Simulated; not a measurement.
# La3BeSe3: one candidate of a structure search

Aim: relax a trial structure of La3BeSe3 and see where it ends.

Computed with an electronic-structure code (DFT PBE, scalar-relativistic, plane waves, PAW, unless a step's input says otherwise).

### 1 The system as given

Symmetry: Pm-3m, No. 221, cubic system. Conventional cell: a = 5.783 Å, b = 5.783 Å, c = 5.783 Å, α = 90.00°, β = 90.00°, γ = 90.00°. Around La (site symmetry 4/mmm) lie 2 Be at 2.89 Å and 4 Se at 2.89 Å. Around Be (site symmetry m-3m) lie 6 La at 2.89 Å. Se (site symmetry 4/mmm) has 4 La at 2.89 Å as nearest neighbours.

Coordinates:

```cif
data_structure
_symmetry_space_group_name_H-M 'Pm-3m'
_symmetry_Int_Tables_number 221
_cell_length_a 5.7830
_cell_length_b 5.7830
_cell_length_c 5.7830
_cell_angle_alpha 90.000
_cell_angle_beta 90.000
_cell_angle_gamma 90.000
_cell_volume 193.40
loop_
_atom_site_label
_atom_site_type_symbol
_atom_site_symmetry_multiplicity
_atom_site_Wyckoff_symbol
_atom_site_fract_x
_atom_site_fract_y
_atom_site_fract_z
_atom_site_occupancy
La1 La 3 c 0.50000 0.50000 0.00000 1
Be1 Be 1 b 0.50000 0.50000 0.50000 1
Se1 Se 3 d 0.50000 0.00000 0.00000 1
```

A structure generator made this guess: species swapped into a database cell of La3GaBr3 (Pm-3m, No. 221), with Be on the Ga sites and Se on the Br sites. Lengths come from tabulated atomic sizes and are only a guess.

### 2 The guess as it stands, on a coarse mesh

Contents of input.yaml:

```yaml
crystal:
  lattice:
    - [5.78299618, 0.0, 0.0]
    - [0.0, 5.78299618, 0.0]
    - [0.0, 0.0, 5.78299618]
  atoms:
    - { symbol: La, position: [0.5, 0.5, 0.0] }
    - { symbol: La, position: [0.0, 0.5, 0.5] }
    - { symbol: La, position: [0.5, 0.0, 0.5] }
    - { symbol: Be, position: [0.5, 0.5, 0.5] }
    - { symbol: Se, position: [0.5, 0.0, 0.0] }
    - { symbol: Se, position: [0.0, 0.5, 0.0] }
    - { symbol: Se, position: [0.0, 0.0, 0.5] }
basis:
  ecutwfc: 420
kpoints:
  mp_grid: { grid: [4, 4, 4] }
hamiltonian:
  xc: pbe
scf:
  occupations: { method: gaussian, width: 0.1 }
  lower_state_search: "off"
output:
  forces: true
  stress: true
  eigenvalues: true
```

On the command line:

```bash
$ dft run input.yaml --threads 1 --pin off --max-ram 2048MiB --backend cpu --events-out ev --progress --plain --runs-dir out
```

The log of the run, cut to the lines that bear on the results:

```text
[...]
SCF converged after 10 iterations
Free energy (F): -35257.161866 eV
[...]
E sigma→0 (E₀):  -35257.133613 eV
Entropy (-TS):   -0.056507 eV (-8.072 meV/atom)
Fermi energy:    9.069579 eV
[...]
--- Forces (eV/Å), atoms counted from 1 ---
  atom   1  La     0.00000000     0.00000000     0.00000000
  atom   2  La     0.00000000     0.00000000    -0.00000000
  atom   3  La     0.00000000    -0.00000000     0.00000000
  atom   4  Be     0.00000000    -0.00000000    -0.00000000
  atom   5  Se     0.00000000    -0.00000000    -0.00000000
  atom   6  Se     0.00000000     0.00000000     0.00000000
  atom   7  Se     0.00000000     0.00000000     0.00000000
[...]
--- Stress (GPa, compression-positive) ---
        8.871989       0.000000       0.000000
        0.000000       8.871989      -0.000000
        0.000000       0.000000       8.871989
  P = ⅓ Tr σ = 8.8720 GPa (88.720 kbar)
--- Band table (eV; the first three rows and the last of 10) ---
[...]
```

Run time: 5.8 s. Hardware: 1 thread of Intel Xeon 6975P-C (Granite Rapids), shared host; peak memory 0.49 GiB.

Read-out: pressure 8.9 GPa, largest force 0.00 eV/Å, gap on this mesh none (metal). A guess like this is first relaxed loosely on the coarse mesh.

### 3 Rough relaxation on the coarse mesh

Edit input.yaml of step 2 so:

```diff
@@ -26 +26,6 @@
   eigenvalues: true
+relax:
+  adjacent_minimum: "off"
+  f_tol: 0.04
+  max_steps: 70
+  cell: { stress_tol: 0.4 }
```

On the command line:

```bash
$ dft run input.yaml --threads 1 --pin off --max-ram 2048MiB --backend cpu --events-out ev --progress --plain --runs-dir out
```

The log of the run, cut to the lines that bear on the results:

```text
Warning: RAYON_NUM_THREADS=1 ignored (pool sized by the plan → 1); use --threads N
[...]
Pseudopotentials: kind: paw
Pseudopotential: La, paw, valence charge 11, recommended cutoff 420 eV (normal), La.paw
Pseudopotential: Be, paw, valence charge 2, recommended cutoff 420 eV (normal), Be.paw
Pseudopotential: Se, paw, valence charge 16, recommended cutoff 420 eV (normal), Se.paw
Functional definition: PBE
[...]
Crystal: 7 atoms, lattice volume = 193.401 Å³
Basis set: ecut = 420 eV, 3791 PW (Γ), exchange–correlation on 80×80×80 points (8 copies of the dense FFT grid, shifted against one another)
Bands: 50, of which v1, the nominal top of the filled ones, is band 42 counted from 1 (41 counted from 0)
Symmetry: 48 space group operations
Space group: Pm-3m (ITA 221), of the structure as read, at distance tolerance 5.8e-5 Å
k-points: 10 of 64
[...]
  P = ⅓ Tr σ = -0.2611 GPa (-2.611 kbar)
--- Band table (eV; the first three rows and the last of 10) ---
[...]
--- Relaxed structure (2 steps of the walk, 2 accepted, 1 SCFs on fresh bases) ---
  F+E_penalty+E_count = -35257.87499035 eV   max|allowed force component| = 7.430e-30 eV/Å   (the final SCF, on the basis selected at the relaxed cell)
  cell:  # Å, volume = 223.0872 Å³
    - [6.064917243774999, -2.0583376280638583e-33, 2.0543252740130515e-33]
    - [-2.0583376280638583e-33, 6.064917243774999, 5.135813185032629e-34]
    - [2.0543252740130515e-33, 5.135813185032629e-34, 6.064917243774999]
  atoms:
    - { symbol: La, position: [0.5, 0.5, -1.924390591266381e-48] }
    - { symbol: La, position: [-1.1118701193983534e-48, 0.5, 0.5] }
    - { symbol: La, position: [0.5, -3.004187534143628e-48, 0.5] }
    - { symbol: Be, position: [0.5, 0.5, 0.5] }
    - { symbol: Se, position: [0.5, 7.911383541872899e-49, -2.1382117680737565e-50] }
    - { symbol: Se, position: [-2.2536752035497394e-47, 0.5, -3.2073176521106348e-49] }
    - { symbol: Se, position: [-2.572268756992729e-47, -8.991180484750146e-48, 0.5] }
```

It took 18 s on 1 thread of Intel Xeon 6975P-C (Granite Rapids), shared host; peak memory 0.58 GiB.

The steps of the relaxation:

```
step  energy from step 1 (eV/cell)  largest force component (eV/Å)  pressure (GPa)  volume (Å³)
   1                        0.0000                          0.0000            8.87       193.40
   2                       -0.7115                          0.0000           -0.27       223.09
   3                       -0.7131                          0.0000           -0.26       223.09
```

Step 1 is the start. Step 3 repeats the geometry before it on a plane-wave basis chosen anew for that cell, so its energy need not be comparable with the rows above.

|  | before | after | change |
| --- | --- | --- | --- |
| a (Å) | 5.783 | 6.065 | +4.9 % |
| b (Å) | 5.783 | 6.065 | +4.9 % |
| c (Å) | 5.783 | 6.065 | +4.9 % |
| volume (Å³/atom) | 27.63 | 31.87 | +15.3 % |
| shortest distance (Å) | 2.891 | 3.032 | +4.9 % |
| space group (0.01 Å) | Pm-3m | Pm-3m | same |

Forces and stress were held to the start's 48 operations: a distortion of lower symmetry was not tested.

### 4 Relaxation on the finer mesh

The end of the coarse run is made exact in the group found at a tolerance of 0.06 Å and reduced to its primitive cell.

Contents of input.yaml:

```yaml
crystal:
  lattice:
    - [6.0649172438, 0.0, 0.0]
    - [0.0, 6.0649172438, 0.0]
    - [0.0, 0.0, 6.0649172438]
  atoms:
    - { symbol: La, position: [0.5, 0.5, 0.0] }
    - { symbol: La, position: [0.0, 0.5, 0.5] }
    - { symbol: La, position: [0.5, 0.0, 0.5] }
    - { symbol: Be, position: [0.5, 0.5, 0.5] }
    - { symbol: Se, position: [0.5, 0.0, 0.0] }
    - { symbol: Se, position: [0.0, 0.5, 0.0] }
    - { symbol: Se, position: [0.0, 0.0, 0.5] }
basis:
  ecutwfc: 420
kpoints:
  mp_grid: { grid: [6, 6, 6] }
hamiltonian:
  xc: pbe
scf:
  occupations: { method: gaussian, width: 0.1 }
output:
  forces: true
  stress: true
  eigenvalues: true
relax:
  adjacent_minimum: "off"
  f_tol: 0.01
  max_steps: 80
  cell: { stress_tol: 0.05 }
```

On the command line:

```bash
$ dft run input.yaml --threads 1 --pin off --max-ram 2048MiB --backend cpu --events-out ev --progress --plain --runs-dir out
```

The log of the run, cut to the lines that bear on the results:

```text
Warning: RAYON_NUM_THREADS=1 ignored (pool sized by the plan → 1); use --threads N
[...]
[... 5 set-up lines as earlier in the session ...]
[...]
Crystal: 7 atoms, lattice volume = 223.087 Å³
Basis set: ecut = 420 eV, 4385 PW (Γ), exchange–correlation on 90×90×90 points (8 copies of the dense FFT grid, shifted against one another)
Bands: 50, of which v1, the nominal top of the filled ones, is band 42 counted from 1 (41 counted from 0)
[... 1 set-up line as earlier in the session ...]
Space group: Pm-3m (ITA 221), of the structure as read, at distance tolerance 6.1e-5 Å
k-points: 20 of 216
[...]
  P = ⅓ Tr σ = -0.0017 GPa (-0.017 kbar)
--- Band table (eV; the first three rows and the last of 20) ---
[...]
--- Relaxed structure (3 steps of the walk, 3 accepted, 1 SCFs on fresh bases) ---
  F+E_penalty+E_count = -35257.92827158 eV   max|allowed force component| = 1.249e-29 eV/Å   (the final SCF, on the basis selected at the relaxed cell)
  cell:  # Å, volume = 221.9788 Å³
    - [6.05485616471785, 1.1234591342258874e-34, -6.419766481290786e-35]
    - [1.1234591342258874e-34, 6.05485616471785, -1.6049416203226965e-35]
    - [-6.419766481290786e-35, -1.6049416203226965e-35, 6.05485616471785]
  atoms:
    - { symbol: La, position: [0.5, 0.5, 2.0673994231137134e-38] }
    - { symbol: La, position: [6.084061158483918e-37, 0.5, 0.5] }
    - { symbol: La, position: [0.5, 5.611512718937436e-38, 0.5] }
    - { symbol: Be, position: [0.5, 0.5, 0.5] }
    - { symbol: Se, position: [0.5, -2.539947862245693e-37, 7.235897979591616e-38] }
    - { symbol: Se, position: [7.088226589382443e-38, 0.5, 1.033699711144282e-38] }
    - { symbol: Se, position: [5.877321215825281e-37, 3.544113295840895e-38, 0.5] }
```

It took 49 s on 1 thread of Intel Xeon 6975P-C (Granite Rapids), shared host; peak memory 0.65 GiB.

Step by step:

| step | E - E(step 1) (eV/cell) | largest force component (eV/Å) | pressure (GPa) | volume (Å³) |
| --- | --- | --- | --- | --- |
| 1 | 0.0000 | 0.0000 | -0.25 | 223.09 |
| 2 | -0.0003 | 0.0000 | 0.22 | 221.00 |
| 3 | -0.0009 | 0.0000 | 0.00 | 221.98 |
| 4 | -0.0009 | 0.0000 | 0.00 | 221.98 |

Step 1 is the start. Step 4 repeats the geometry before it on a plane-wave basis chosen anew for that cell, so its energy need not be comparable with the rows above.

|  | before | after | change |
| --- | --- | --- | --- |
| a (Å) | 6.065 | 6.055 | -0.2 % |
| b (Å) | 6.065 | 6.055 | -0.2 % |
| c (Å) | 6.065 | 6.055 | -0.2 % |
| volume (Å³/atom) | 31.87 | 31.71 | -0.5 % |
| shortest distance (Å) | 3.032 | 3.027 | -0.2 % |
| space group (0.01 Å) | Pm-3m | Pm-3m | same |

The run keeps the 48 symmetry operations of the start, so it could not have lowered the symmetry.

### 5 Changed: xc pbesol, ecutwfc left out

Edit input.yaml of step 4 so:

```diff
@@ -13,4 +13,2 @@
     - { symbol: Se, position: [0.0, 0.0, 0.5] }
-basis:
-  ecutwfc: 420
 kpoints:
@@ -18,3 +16,3 @@
 hamiltonian:
-  xc: pbe
+  xc: pbesol
 scf:
@@ -23,4 +21,4 @@
   forces: true
+  eigenvalues: true
   stress: true
-  eigenvalues: true
 relax:
```

On the command line:

```bash
$ dft run input.yaml --threads 1 --pin off --max-ram 2048MiB --backend cpu --events-out ev --progress --plain --runs-dir out
```

The log of the run, cut to the lines that bear on the results:

```text
Warning: RAYON_NUM_THREADS=1 ignored (pool sized by the plan → 1); use --threads N
[...]
[... 4 set-up lines as earlier in the session ...]
Functional definition: PBEsol
[...]
Crystal: 7 atoms, lattice volume = 223.087 Å³
Basis set: ecut = 420 eV, 4385 PW (Γ), exchange–correlation on 90×90×90 points (8 copies of the dense FFT grid, shifted against one another)
Bands: 50, of which v1, the nominal top of the filled ones, is band 42 counted from 1 (41 counted from 0)
[... 2 set-up lines as earlier in the session ...]
k-points: 20 of 216
[...]
       -0.000000       0.000000      -0.002417
  P = ⅓ Tr σ = -0.0024 GPa (-0.024 kbar)
--- Band table (eV; the first three rows and the last of 20) ---
[...]
--- Relaxed structure (4 steps of the walk, 4 accepted, 1 SCFs on fresh bases) ---
  F+E_penalty+E_count = -34854.05507429 eV   max|allowed force component| = 5.963e-30 eV/Å   (the final SCF, on the basis selected at the relaxed cell)
  cell:  # Å, volume = 213.0464 Å³
    - [5.97252636943336, -7.944461020597346e-34, 1.5246945393065616e-33]
    - [-7.944461020597346e-34, 5.97252636943336, 0.0]
    - [7.543225615516674e-34, 0.0, 5.97252636943336]
  atoms:
    - { symbol: La, position: [0.5, 0.5, 7.088226592252859e-38] }
    - { symbol: La, position: [2.8825454808499522e-36, 0.5, 0.5] }
    - { symbol: La, position: [0.5, 1.7484292260914084e-36, 0.5] }
    - { symbol: Be, position: [0.5, 0.5, 0.5] }
    - { symbol: Se, position: [0.5, 2.0792131337194692e-36, -9.450968789872896e-38] }
    - { symbol: Se, position: [-2.599016416996735e-37, 0.5, 4.016661735590203e-37] }
    - { symbol: Se, position: [-1.583037272248031e-36, 1.7484292260909484e-36, 0.5] }
```

It took 65 s on 1 thread of Intel Xeon 6975P-C (Granite Rapids), shared host; peak memory 0.65 GiB.

```tsv
run	ending	energy change	pressure (GPa)	gap (eV)	force (eV/Å)	cycles	time
step 4	converged	-	0.0	0.00	0.00	-	49 s
variant	converged	not comparable	0.0	0.00	0.00	-	65 s
```

Total energies don't compare across a change of functional; the final volume goes from 221.98 to 213.05 Å³.

### 6 Results

| quantity | value |
| --- | --- |
| symmetry at the end (tolerance 0.05 Å) | space group Pm-3m (No. 221) |
| conventional cell | a = 6.055 Å, b = 6.055 Å, c = 6.055 Å, α = 90.00°, β = 90.00°, γ = 90.00° |
| volume | 31.71 Å³/atom |
| energy over the elements | -1.09 eV/atom |
| gap on the mesh | none (metal) |

**Reading.** The space group Pm-3m (No. 221) is kept, and the volume per atom grows by 14.8 % from the first guess. It lies below the elements, which doesn't yet make it stable: competing phases were not computed in this session. No finished test with a distortion of lower symmetry is shown, so the end may be a saddle point. Spin-orbit coupling is left out for La. The final runs have no spin polarisation, so no magnetic state was tried and one may lie lower.
